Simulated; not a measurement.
A first try at energies of removing a hydrogen of C2H6BNSe, SMILES BC(=N)[Se]C, using the Python package of the program (0.2.0).

The script, `c2h6bnse.py`:
```python
"""Cost of removing each kind of hydrogen from C2H6BNSe, fragments frozen."""

import dft as az


def single_point(molecule, charge=0, unpaired=0):
    calc = molecule.calculation().functional("cam_b3lyp")
    if charge:
        calc = calc.charge(charge)
    if unpaired:
        calc = calc.spin("collinear", total=unpaired)
    return calc.run(threads=1).report["free_energy_ev"]

GEOMETRY = """
B    -1.06330    1.51650   -0.40860
C    -1.00430    0.07730    0.06270
N    -1.71430   -0.83330   -0.53680
Se    0.22540   -0.34550    1.53990
C     1.65520   -0.69640    0.33330
H    -1.81640    1.85740   -1.32820
H    -0.45730    2.41000    0.11750
H    -1.58460   -1.79980   -0.22390
H     1.40170   -1.48800   -0.31460
H     2.53850   -0.98890    0.97440
H     1.88490    0.23380   -0.19500
"""

def without(molecule, index):
    rest = az.Crystal.molecule()
    for i, site in enumerate(molecule.cartesian_sites):
        if i != index:
            rest = rest.atom(site.symbol, site.position_ang)
    return rest


def main() -> None:
    system = az.Crystal.molecule()
    for line in GEOMETRY.strip().splitlines():
        symbol, *xyz = line.split()
        system = system.atom(symbol, [float(v) for v in xyz])

    whole = single_point(system, 0)
    hydrogen = single_point(az.Crystal.molecule().atom("H", (0, 0, 0)), 0, 1)
    print(f"E(molecule) = {whole:.5f} eV, E(H) = {hydrogen:.5f} eV")
    for index in [6, 7, 10]:
        radical = single_point(without(system, index), 0, 1)
        print(f"H{index}: homolysis {(radical + hydrogen - whole):.3f} eV")
        anion = single_point(without(system, index), -1)
        print(f"H{index}: loss of a proton {(anion - whole):.3f} eV")


if __name__ == "__main__":
    main()
```

Output of `python c2h6bnse.py`:
```text
Traceback (most recent call last):
  File "c2h6bnse.py", line 53, in <module>
    main()
    ~~~~^^
  File "c2h6bnse.py", line 42, in main
    whole = single_point(system, 0)
  File "c2h6bnse.py", line 12, in single_point
    return calc.run(threads=1).report["free_energy_ev"]
           ~~~~~~~~^^^^^^^^^^^
  ...
dft.RefusalError: crystal.periodic: [false, false, false] — plane waves serve no molecule in free space; run it in a periodic box (the manual's SCF settings, § Molecules in a box). Leave crystal.periodic out and type crystal.lattice, kpoints, scf.occupations.method, an open shell's moments and, for an ion, output.charged_corrections. Or set basis.gaussian
```
(Library frames cut from the traceback.)

Why does it end like this?

The fault: no basis is stated. The correction:

```diff
--- before
+++ after
@@ -6,3 +6,3 @@
 def single_point(molecule, charge=0, unpaired=0):
-    calc = molecule.calculation().functional("cam_b3lyp")
+    calc = molecule.calculation().basis(gaussian="cc-pVDZ").functional("cam_b3lyp")
     if charge:
```

After the fix:

```console
$ python c2h6bnse.py
E(molecule) = -69685.87767 eV, E(H) = -13.54839 eV
H6: homolysis 4.725 eV
H6: loss of a proton 18.387 eV
H7: homolysis 3.829 eV
H7: loss of a proton 16.474 eV
H10: homolysis 4.618 eV
H10: loss of a proton 17.501 eV
```

Total energies depend on the basis set; only differences at equal settings carry meaning. The geometry is a force-field or estimated start, not a minimum of this method, and the basis set is short of its limit. All parts are taken at fixed geometry, without zero-point energy. The spin-orbit lowering of heavy atoms is left out. Anions want diffuse functions, which this basis lacks. Finished in 46 s on 1 thread of Intel(R) Xeon(R) Platinum 8488C (Sapphire Rapids) (shared host), peak memory 0.48 GiB.
